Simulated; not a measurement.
# 64-atom supercell of rocksalt LiCl, part 2 of 3

unnamed code, PAW.

## (3) HSE06 on the final geometry

The input, in.yaml:

```yaml
crystal:
  lattice:
    - [10.132709, 0.000000, 0.000000]
    - [0.000000, 10.132709, 0.000000]
    - [0.000000, 0.000000, 10.132709]
  atoms:
    - { symbol: Cl, position: [0.250000, 0.000000, 0.000000] }
    - { symbol: Cl, position: [0.250000, 0.000000, 0.500000] }
    - { symbol: Cl, position: [0.250000, 0.500000, 0.000000] }
    - { symbol: Cl, position: [0.250000, 0.500000, 0.500000] }
    - { symbol: Cl, position: [0.750000, 0.000000, 0.000000] }
    - { symbol: Cl, position: [0.750000, 0.000000, 0.500000] }
    - { symbol: Cl, position: [0.750000, 0.500000, 0.000000] }
    - { symbol: Cl, position: [0.750000, 0.500000, 0.500000] }
    - { symbol: Cl, position: [0.000000, 0.250000, 0.000000] }
    - { symbol: Cl, position: [0.000000, 0.250000, 0.500000] }
    - { symbol: Cl, position: [0.000000, 0.750000, 0.000000] }
    - { symbol: Cl, position: [0.000000, 0.750000, 0.500000] }
    - { symbol: Cl, position: [0.500000, 0.250000, 0.000000] }
    - { symbol: Cl, position: [0.500000, 0.250000, 0.500000] }
    - { symbol: Cl, position: [0.500000, 0.750000, 0.000000] }
    - { symbol: Cl, position: [0.500000, 0.750000, 0.500000] }
    - { symbol: Cl, position: [0.000000, 0.000000, 0.250000] }
    - { symbol: Cl, position: [0.000000, 0.000000, 0.750000] }
    - { symbol: Cl, position: [0.000000, 0.500000, 0.250000] }
    - { symbol: Cl, position: [0.000000, 0.500000, 0.750000] }
    - { symbol: Cl, position: [0.500000, 0.000000, 0.250000] }
    - { symbol: Cl, position: [0.500000, 0.000000, 0.750000] }
    - { symbol: Cl, position: [0.500000, 0.500000, 0.250000] }
    - { symbol: Cl, position: [0.500000, 0.500000, 0.750000] }
    - { symbol: Cl, position: [0.250000, 0.250000, 0.250000] }
    - { symbol: Cl, position: [0.250000, 0.250000, 0.750000] }
    - { symbol: Cl, position: [0.250000, 0.750000, 0.250000] }
    - { symbol: Cl, position: [0.250000, 0.750000, 0.750000] }
    - { symbol: Cl, position: [0.750000, 0.250000, 0.250000] }
    - { symbol: Cl, position: [0.750000, 0.250000, 0.750000] }
    - { symbol: Cl, position: [0.750000, 0.750000, 0.250000] }
    - { symbol: Cl, position: [0.750000, 0.750000, 0.750000] }
    - { symbol: Li, position: [0.000000, 0.000000, 0.000000] }
    - { symbol: Li, position: [0.000000, 0.000000, 0.500000] }
    - { symbol: Li, position: [0.000000, 0.500000, 0.000000] }
    - { symbol: Li, position: [0.000000, 0.500000, 0.500000] }
    - { symbol: Li, position: [0.500000, 0.000000, 0.000000] }
    - { symbol: Li, position: [0.500000, 0.000000, 0.500000] }
    - { symbol: Li, position: [0.500000, 0.500000, 0.000000] }
    - { symbol: Li, position: [0.500000, 0.500000, 0.500000] }
    - { symbol: Li, position: [0.250000, 0.250000, 0.000000] }
    - { symbol: Li, position: [0.250000, 0.250000, 0.500000] }
    - { symbol: Li, position: [0.250000, 0.750000, 0.000000] }
    - { symbol: Li, position: [0.250000, 0.750000, 0.500000] }
    - { symbol: Li, position: [0.750000, 0.250000, 0.000000] }
    - { symbol: Li, position: [0.750000, 0.250000, 0.500000] }
    - { symbol: Li, position: [0.750000, 0.750000, 0.000000] }
    - { symbol: Li, position: [0.750000, 0.750000, 0.500000] }
    - { symbol: Li, position: [0.250000, 0.000000, 0.250000] }
    - { symbol: Li, position: [0.250000, 0.000000, 0.750000] }
    - { symbol: Li, position: [0.250000, 0.500000, 0.250000] }
    - { symbol: Li, position: [0.250000, 0.500000, 0.750000] }
    - { symbol: Li, position: [0.750000, 0.000000, 0.250000] }
    - { symbol: Li, position: [0.750000, 0.000000, 0.750000] }
    - { symbol: Li, position: [0.750000, 0.500000, 0.250000] }
    - { symbol: Li, position: [0.750000, 0.500000, 0.750000] }
    - { symbol: Li, position: [0.000000, 0.250000, 0.250000] }
    - { symbol: Li, position: [0.000000, 0.250000, 0.750000] }
    - { symbol: Li, position: [0.000000, 0.750000, 0.250000] }
    - { symbol: Li, position: [0.000000, 0.750000, 0.750000] }
    - { symbol: Li, position: [0.500000, 0.250000, 0.250000] }
    - { symbol: Li, position: [0.500000, 0.250000, 0.750000] }
    - { symbol: Li, position: [0.500000, 0.750000, 0.250000] }
    - { symbol: Li, position: [0.500000, 0.750000, 0.750000] }
kpoints:
  mp_grid: { grid: [1, 1, 1] }
hamiltonian:
  xc: hse06
scf:
  occupations: { method: fermi_dirac, width: 0.01 }
output:
  forces: true
  eigenvalues: true
  populations: true
  eigenstates: { kpoints: [[0, 0, 0]], e_range: [-6.0, 6.0], localisation: true }
```

The run is started by

```bash
$ dft run in.yaml --threads 2 --pin off --max-ram 30400MiB --runs-dir r --events-out ev --progress --plain --backend cuda --devices 0, --max-vram 18GiB
```

What it wrote:

```text
Pseudopotentials: kind: paw
Functional definition: HSE06
  parameter a = 0.25
  parameter omega = 0.11/bohr
  exchange = pbe_x - a*pbe_x_sr(omega) + a*exact_x_sr(omega)
  correlation = pbe_c
Crystal: 64 atoms, lattice volume = 1040.343 Å³
Basis set: ecut = 420 eV, 20341 PW (Γ), exchange–correlation on 144×144×144 points (8 copies of the dense FFT grid, shifted against one another)
Bands: 224, of which v1, the nominal top of the filled ones, is band 160 counted from 1 (159 counted from 0)
Symmetry: 1536 space group operations
Space group: Fm-3m (ITA 225), of the structure as read, at distance tolerance 1.0e-4 Å
k-points: 1
Non-local potential: Cl, projectors of the file, l = 0: 2, l = 1: 2, l = 2: 2
Non-local potential: Li, projectors of the file, l = 0: 3, l = 1: 2, l = 2: 1
PAW form: soft (Blöchl's): semilocal exchange-correlation on the pseudo side does not see the compensation charge
PAW frozen core: Cl, regenerated for the run's functional, and the local potential with it (the file was generated under x = pbe(κ = 0.804, μ = 0.2195149727645171), c = pbe(β = 0.06672455060314922))
PAW one-centre angular grid: Cl, 110 points (default); XC on 64 Gauss nodes
PAW one-centre angular grid: Li, 110 points (default); XC on 96 Gauss nodes
Initial density: superposition of atomic densities (neutral atoms: chi_scale 0, normalization atom), corrected by the library's trained network
Initial wavefunctions: pseudopotential atomic-orbital guess
Functional: x = pbe(κ = 0.804, μ = 0.2195149727645171), c = pbe(β = 0.06672455060314922), warm-up for x = pbe(κ = 0.804, μ = 0.2195149727645171) + 0.25 (exact − pbe) at short range (hse, ω = 0.20786987370883472 Å⁻¹), c = pbe(β = 0.06672455060314922); HSE06 as pw.x's `hse` composes it (authors' and Libxc's form: `xc: wpbeh`)
SCF iter   1: F=—  HF=-41209.880615 eV  |F-HF|=—  |Δ(HF+E_count)|=         —  Δρ=2.75e-4  dr2=6.97e-4  ethr=1.77e-3  ⟨swp⟩=9.0  Hψ=1678  notcnv=0
preconditioner: auto → none  [insulator: Δε(μ)=6.545 eV  Ē_g=13.195 eV  σ=0.010 eV  W_gap=1.00  n_scr=202 (ndim 8)  ℏωp=18.4 eV  f_vac=0.000  D(μ)=0.00/eV (n_scr^D=0)]
SCF iter   2: F=-41209.876820 eV  HF=-41209.877413 eV  |F-HF|=5.93e-4  |Δ(HF+E_count)|=   3.20e-3  Δρ=1.23e-4  dr2=1.52e-4  ethr=2.18e-7  ⟨swp⟩=12.0  Hψ=816  notcnv=0
SCF 1 stopped early in 2 iterations: F = -41209.876820 eV  dr2 = 1.52e-4
Initial density: handed on by an earlier stage of this run
Initial wavefunctions: those handed on with the density
Functional: x = pbe(κ = 0.804, μ = 0.2195149727645171) + 0.25 (exact − pbe) at short range (hse, ω = 0.20786987370883472 Å⁻¹), c = pbe(β = 0.06672455060314922); HSE06 as pw.x's `hse` composes it (authors' and Libxc's form: `xc: wpbeh`)
Exchange kernel: α = 0.2500, screened, ω = 0.2079 Å⁻¹, Wigner–Seitz truncation, v(0) = 912.1462 eV·Å³, q-mesh 1×1×1, nearest image of the exchange supercell L = 10.13 Å, pair-density grid 48×48×48, without the augmentation charges, whose exchange is taken in its separable form (sized by the pseudopotential files, 72×72×72 at the most)
Frozen-core exchange: fock
SCF iter   1: F=—  HF=-41237.538348 eV  |F-HF|=—  |Δ(HF+E_count)|=         —  Δρ=3.13e-3  dr2=5.54e-2  ethr=4.74e-7  ⟨swp⟩=9.0  Hψ=1101  notcnv=0
preconditioner: auto → none  [insulator: Δε(μ)=7.924 eV  Ē_g=15.063 eV  σ=0.010 eV  W_gap=1.00  n_scr=202 (ndim 8)  ℏωp=18.4 eV  f_vac=0.000  D(μ)=0.00/eV (n_scr^D=0)]
SCF iter   2: F=—  HF=-41237.523223 eV  |F-HF|=—  |Δ(HF+E_count)|=   1.51e-2  Δρ=1.44e-3  dr2=1.62e-2  ethr=4.74e-7  ⟨swp⟩=3.0  Hψ=666  notcnv=0
iter 3 solved again at ethr=8.73e-9 eV; its pass at ethr=4.74e-7 eV (dr2=2.79e-5 eV) is discarded
SCF iter   3: F=—  HF=-41237.519890 eV  |F-HF|=—  |Δ(HF+E_count)|=   3.33e-3  Δρ=6.06e-5  dr2=3.04e-3  ethr=8.73e-9  ⟨swp⟩=2.0  Hψ=1044  notcnv=0
SCF iter   4: F=—  HF=-41237.561235 eV  |F-HF|=—  |Δ(HF+E_count)|=   4.13e-2  Δρ=2.37e-4  dr2=6.34e-4  ethr=8.73e-9  ⟨swp⟩=5.0  Hψ=888  notcnv=0
SCF iter   5: F=—  HF=-41237.561108 eV  |F-HF|=—  |Δ(HF+E_count)|=   1.27e-4  Δρ=2.65e-5  dr2=4.65e-5  ethr=8.73e-9  ⟨swp⟩=4.0  Hψ=605  notcnv=0
SCF iter   6: F=-41237.561562 eV  HF=-41237.561571 eV  |F-HF|=9.52e-6  |Δ(HF+E_count)|=   4.63e-4  Δρ=3.23e-5  dr2=1.76e-5  ethr=6.66e-10  ⟨swp⟩=5.0  Hψ=802  notcnv=0
SCF 2 stopped early in 6 iterations: F = -41237.561562 eV  dr2 = 1.76e-5
hybrid outer 1: dexx = +4.636e-2 eV, tail = 8.16e-5 eV
SCF iter   1: F=—  HF=-41237.561699 eV  |F-HF|=—  |Δ(HF+E_count)|=         —  Δρ=1.84e-5  dr2=2.67e-6  ethr=1.28e-7  ⟨swp⟩=5.0  Hψ=460  notcnv=0
preconditioner: auto → none  [insulator: Δε(μ)=7.955 eV  Ē_g=15.072 eV  σ=0.010 eV  W_gap=1.00  n_scr=202 (ndim 8)  ℏωp=18.4 eV  f_vac=0.000  D(μ)=0.00/eV (n_scr^D=0)]
SCF iter   2: F=—  HF=-41237.561699 eV  |F-HF|=—  |Δ(HF+E_count)|=   1.80e-7  Δρ=8.43e-6  dr2=2.03e-7  ethr=6.02e-10  ⟨swp⟩=4.0  Hψ=594  notcnv=0
SCF iter   3: F=-41237.561699 eV  HF=-41237.561699 eV  |F-HF|=6.40e-10  |Δ(HF+E_count)|=   6.10e-8  Δρ=6.98e-7  dr2=4.39e-8  ethr=5.05e-11  ⟨swp⟩=3.0  Hψ=396  notcnv=0
SCF 3 converged in 3 iterations: F = -41237.561699 eV  dr2 = 4.39e-8
  Residual-converged pass: ⟨swp⟩=2.0  Hψ=363  notcnv=0  max |occ|·‖R‖ = 6.0e-6 eV (tolerance 6.7e-6 eV)  dr2=4.40e-8  dr2_onsite=7.30e-10  max |Δocc| = 0.0e0
[... from here the SCF cycle lines were not kept, up to the last twenty ...]
hybrid outer 2: dexx = +4.306e-7 eV, tail = 1.01e-7 eV, Δε = 1.43e-3 eV (about 7.17e-5 eV left of the loop's levels)
NSCF: frozen V_eff on 1 k-points
hybrid SCF converged: 2 outer / 9 inner (+2 warm-up), last move |dexx| = 4.31e-7 eV, tail = 1.01e-7 eV
Stability not checked: this state was not tested for a lower state beside it, because the functional holds exact exchange (a hybrid, or Hartree-Fock), whose exchange loop this test does not read (fock_operator; see scf.lower_state_search)
Free energy (F): -41237.561700 eV
Harris-Foulkes:  -41237.561700 eV  (|F-HF|=6.40e-10)
Internal energy: -41237.561700 eV  (E = F + TS)
E sigma→0 (E₀):  -41237.561700 eV
Fermi energy:    5.066649 eV
--- Per-component energies (eV) ---
  E_band       = -3792.976036
  E_kinetic    = 5896.535863
  E_local      = -10147.749578  (includes V_loc(G=0)·N_el)
  E_nonlocal   = -155.383525
  E_hartree    = 2952.292179
  E_xc         = -3062.302393
  E_vxc        = -3509.680094  (∫ρ·V_xc dr)
  E_exx        = -860.673931  (= α·E_x^exact, valence–valence)
  E_paw        = -21682.474137  (= ΣΔE_a)
  E_vpaw       = -59.931621  (= ΣTr[D̂ρ^β])
  E_aug_tail   = 0.003158  (compensation charges beyond the density's cutoff)
  E_ewald      = -14174.252519
  E_core_change = -3.556799  (= ΣΔE_core)
  E_smearing   = -0.000000  (= −TS)
  E_closure    = -0.000018  (closes the sum)
  Σ components = -41237.561700   (vs F -41237.561700, Δ=0.00e0)
--- Forces (eV/Å), atoms counted from 1 ---
  atom   1  Cl     0.00000000     0.00000000    -0.00000000
  atom   2  Cl     0.00000000    -0.00000000    -0.00000000
  atom   3  Cl     0.00000000    -0.00000000    -0.00000000
  atom   4  Cl     0.00000000    -0.00000000     0.00000000
  atom   5  Cl     0.00000000    -0.00000000     0.00000000
  atom   6  Cl     0.00000000    -0.00000000    -0.00000000
  atom   7  Cl     0.00000000     0.00000000     0.00000000
  atom   8  Cl     0.00000000    -0.00000000    -0.00000000
  atom   9  Cl     0.00000000    -0.00000000    -0.00000000
  atom  10  Cl     0.00000000    -0.00000000    -0.00000000
  atom  11  Cl     0.00000000    -0.00000000    -0.00000000
  atom  12  Cl     0.00000000     0.00000000    -0.00000000
  atom  13  Cl     0.00000000    -0.00000000    -0.00000000
  atom  14  Cl     0.00000000     0.00000000    -0.00000000
  atom  15  Cl     0.00000000     0.00000000    -0.00000000
  atom  16  Cl     0.00000000     0.00000000     0.00000000
  atom  17  Cl     0.00000000    -0.00000000     0.00000000
  atom  18  Cl     0.00000000    -0.00000000     0.00000000
  atom  19  Cl     0.00000000    -0.00000000    -0.00000000
  atom  20  Cl     0.00000000    -0.00000000     0.00000000
  atom  21  Cl     0.00000000    -0.00000000     0.00000000
  atom  22  Cl     0.00000000    -0.00000000    -0.00000000
  atom  23  Cl     0.00000000    -0.00000000     0.00000000
  atom  24  Cl     0.00000000    -0.00000000     0.00000000
  atom  25  Cl     0.00000000    -0.00000000    -0.00000000
  atom  26  Cl     0.00000000    -0.00000000     0.00000000
  atom  27  Cl    -0.00000000     0.00000000     0.00000000
  atom  28  Cl     0.00000000    -0.00000000     0.00000000
  atom  29  Cl     0.00000000     0.00000000    -0.00000000
  atom  30  Cl     0.00000000     0.00000000     0.00000000
  atom  31  Cl     0.00000000    -0.00000000     0.00000000
  atom  32  Cl     0.00000000     0.00000000     0.00000000
  atom  33  Li     0.00000000     0.00000000    -0.00000000
  atom  34  Li     0.00000000     0.00000000    -0.00000000
  atom  35  Li     0.00000000     0.00000000    -0.00000000
  atom  36  Li    -0.00000000     0.00000000    -0.00000000
  atom  37  Li    -0.00000000    -0.00000000    -0.00000000
  atom  38  Li     0.00000000    -0.00000000    -0.00000000
  atom  39  Li     0.00000000     0.00000000    -0.00000000
  atom  40  Li    -0.00000000    -0.00000000    -0.00000000
  atom  41  Li    -0.00000000     0.00000000     0.00000000
  atom  42  Li    -0.00000000     0.00000000     0.00000000
  atom  43  Li    -0.00000000    -0.00000000     0.00000000
  atom  44  Li    -0.00000000    -0.00000000     0.00000000
  atom  45  Li    -0.00000000     0.00000000     0.00000000
  atom  46  Li    -0.00000000     0.00000000    -0.00000000
  atom  47  Li    -0.00000000    -0.00000000     0.00000000
  atom  48  Li    -0.00000000    -0.00000000     0.00000000
  atom  49  Li    -0.00000000     0.00000000    -0.00000000
  atom  50  Li    -0.00000000     0.00000000     0.00000000
  atom  51  Li    -0.00000000    -0.00000000    -0.00000000
  atom  52  Li    -0.00000000    -0.00000000    -0.00000000
  atom  53  Li    -0.00000000     0.00000000    -0.00000000
  atom  54  Li    -0.00000000     0.00000000     0.00000000
  atom  55  Li    -0.00000000     0.00000000     0.00000000
  atom  56  Li    -0.00000000     0.00000000     0.00000000
  atom  57  Li     0.00000000     0.00000000     0.00000000
  atom  58  Li     0.00000000     0.00000000    -0.00000000
  atom  59  Li     0.00000000     0.00000000     0.00000000
  atom  60  Li    -0.00000000     0.00000000     0.00000000
  atom  61  Li     0.00000000    -0.00000000     0.00000000
  atom  62  Li     0.00000000    -0.00000000     0.00000000
  atom  63  Li     0.00000000    -0.00000000     0.00000000
  atom  64  Li    -0.00000000    -0.00000000     0.00000000
  max |Σ_I F_I| component: 1.14e-22 eV/Å
--- Band table (eV) ---
  k-point 0: bands = ["-45.1346", "-45.1322", "-45.1322", "-45.1322", "-45.1322", "-45.1322", "-45.1322", "-45.1314", "-45.1314", "-45.1314", "-45.1314", "-45.1311", "-45.1311", "-45.1311", "-45.1311", "-45.1311", "-45.1311", "-45.1311", "-45.1311", "-45.1311", "-45.1311", "-45.1311", "-45.1311", "-45.1296", "-45.1296", "-45.1296", "-45.1296", "-45.1296", "-45.1296", "-45.1294", "-45.1294", "-45.1294", "-13.7177", "-13.2800", "-13.2800", "-13.2800", "-13.2800", "-13.2800", "-13.2800", "-13.0381", "-13.0381", "-13.0381", "-13.0381", "-13.0354", "-13.0354", "-13.0354", "-13.0354", "-13.0354", "-13.0354", "-13.0354", "-13.0354", "-13.0354", "-13.0354", "-13.0354", "-13.0354", "-12.7545", "-12.7545", "-12.7545", "-12.7545", "-12.7545", "-12.7545", "-12.7442", "-12.7442", "-12.7442", "-2.2150", "-2.2150", "-2.2150", "-2.1328", "-2.1328", "-2.1328", "-2.1328", "-1.3330", "-1.3330", "-1.3330", "-1.3330", "-1.3330", "-1.3330", "-1.3330", "-1.3330", "-1.3330", "-1.3330", "-1.3330", "-1.3330", "-1.3013", "-1.3013", "-1.3013", "-1.3013", "-1.3013", "-1.3013", "-1.3013", "-1.3013", "-1.3013", "-1.3013", "-1.3013", "-1.3013", "-0.6080", "-0.6080", "-0.6080", "-0.6080", "-0.6080", "-0.6080", "-0.5568", "-0.5568", "-0.5568", "-0.5568", "-0.5568", "-0.5568", "-0.5568", "-0.5568", "-0.5568", "-0.5568", "-0.5568", "-0.5568", "-0.1802", "-0.1802", "-0.1802", "-0.1802", "-0.1802", "-0.1802", "-0.1298", "-0.1298", "-0.1298", "-0.1298", "-0.1298", "-0.1298", "0.4077", "0.4077", "0.4077", "0.4077", "0.4077", "0.4077", "0.4077", "0.4077", "0.4077", "0.4077", "0.4077", "0.4077", "0.7536", "0.7536", "0.7536", "0.7536", "0.7536", "0.7536", "0.7536", "0.7536", "0.7536", "0.7536", "0.7536", "0.7536", "0.7793", "0.7793", "0.7793", "0.7793", "0.7793", "0.7793", "0.7793", "0.7793", "1.0839", "1.0839", "1.0839", "9.0384", "9.2445", "9.2445", "9.2445", "9.2445", "10.4215", "10.4215", "10.4215", "10.6219", "10.6219", "10.6219", "10.7823", "10.7823", "10.7823", "10.7823", "10.7823", "10.7823", "10.7823", "10.7823", "10.7823", "10.7823", "10.7823", "10.7823", "11.3425", "11.3425", "11.3425", "11.3425", "11.3425", "11.3425", "11.9575", "11.9575", "11.9575", "11.9575", "11.9575", "11.9575", "12.0593", "12.0593", "12.0593", "12.0593", "12.0593", "12.0593", "12.0593", "12.0593", "12.2317", "12.2317", "12.2317", "12.2317", "12.2317", "12.2317", "12.4084", "12.4084", "12.4084", "12.4084", "12.4084", "12.4084", "12.8576", "12.8576", "12.8576", "12.8576", "12.8576", "12.8576", "12.8576", "12.8576", "12.8576"]
--- Löwdin populations: 64 sites ---
  site symbol       q [e]
     0     Cl      7.6291
     1     Cl      7.6291
     2     Cl      7.6291
     3     Cl      7.6291
     4     Cl      7.6291
     5     Cl      7.6291
     6     Cl      7.6291
     7     Cl      7.6291
     8     Cl      7.6291
     9     Cl      7.6291
    10     Cl      7.6291
    11     Cl      7.6291
    12     Cl      7.6291
    13     Cl      7.6291
    14     Cl      7.6291
    15     Cl      7.6291
    16     Cl      7.6291
    17     Cl      7.6291
    18     Cl      7.6291
    19     Cl      7.6291
    20     Cl      7.6291
    21     Cl      7.6291
    22     Cl      7.6291
    23     Cl      7.6291
    24     Cl      7.6291
    25     Cl      7.6291
    26     Cl      7.6291
    27     Cl      7.6291
    28     Cl      7.6291
    29     Cl      7.6291
    30     Cl      7.6291
    31     Cl      7.6291
    32     Li      2.3190
    33     Li      2.3190
    34     Li      2.3190
    35     Li      2.3190
    36     Li      2.3190
    37     Li      2.3190
    38     Li      2.3190
    39     Li      2.3190
    40     Li      2.3190
    41     Li      2.3190
    42     Li      2.3190
    43     Li      2.3190
    44     Li      2.3190
    45     Li      2.3190
    46     Li      2.3190
    47     Li      2.3190
    48     Li      2.3190
    49     Li      2.3190
    50     Li      2.3190
    51     Li      2.3190
    52     Li      2.3190
    53     Li      2.3190
    54     Li      2.3190
    55     Li      2.3190
    56     Li      2.3190
    57     Li      2.3190
    58     Li      2.3190
    59     Li      2.3190
    60     Li      2.3190
    61     Li      2.3190
    62     Li      2.3190
    63     Li      2.3190
  spilling = 0.005189 (of n_electrons = 320.000000)
```

It took 38 s on 1 × NVIDIA H100 80GB HBM3 with 2 threads of AMD EPYC 7R13, shared host; peak host memory 2.3 GiB.

At the Γ point alone the filled levels end at 1.084 eV and the empty ones begin at 9.038 eV, a spacing of 7.95 eV.

The states next to the gap (eigenstates.tsv), from the top filled level:

```csv
level (eV),spin,filling,atoms sharing it,main element,its share,largest atom
0.00,both,2.00,37.5,Cl,0.92,–
0.00,both,2.00,37.5,Cl,0.92,–
0.00,both,2.00,37.5,Cl,0.92,–
7.95,both,0.00,63.1,Li,0.56,–
8.16,both,0.00,57.6,Li,0.52,–
8.16,both,0.00,61.4,Li,0.52,–
8.16,both,0.00,61.9,Li,0.52,–
8.16,both,0.00,62.5,Li,0.52,–
```

The forces are under 0.005 eV/Å at this level too; no stress was asked, so this says nothing of the cell.

(Part 2 of 3 ends here.)
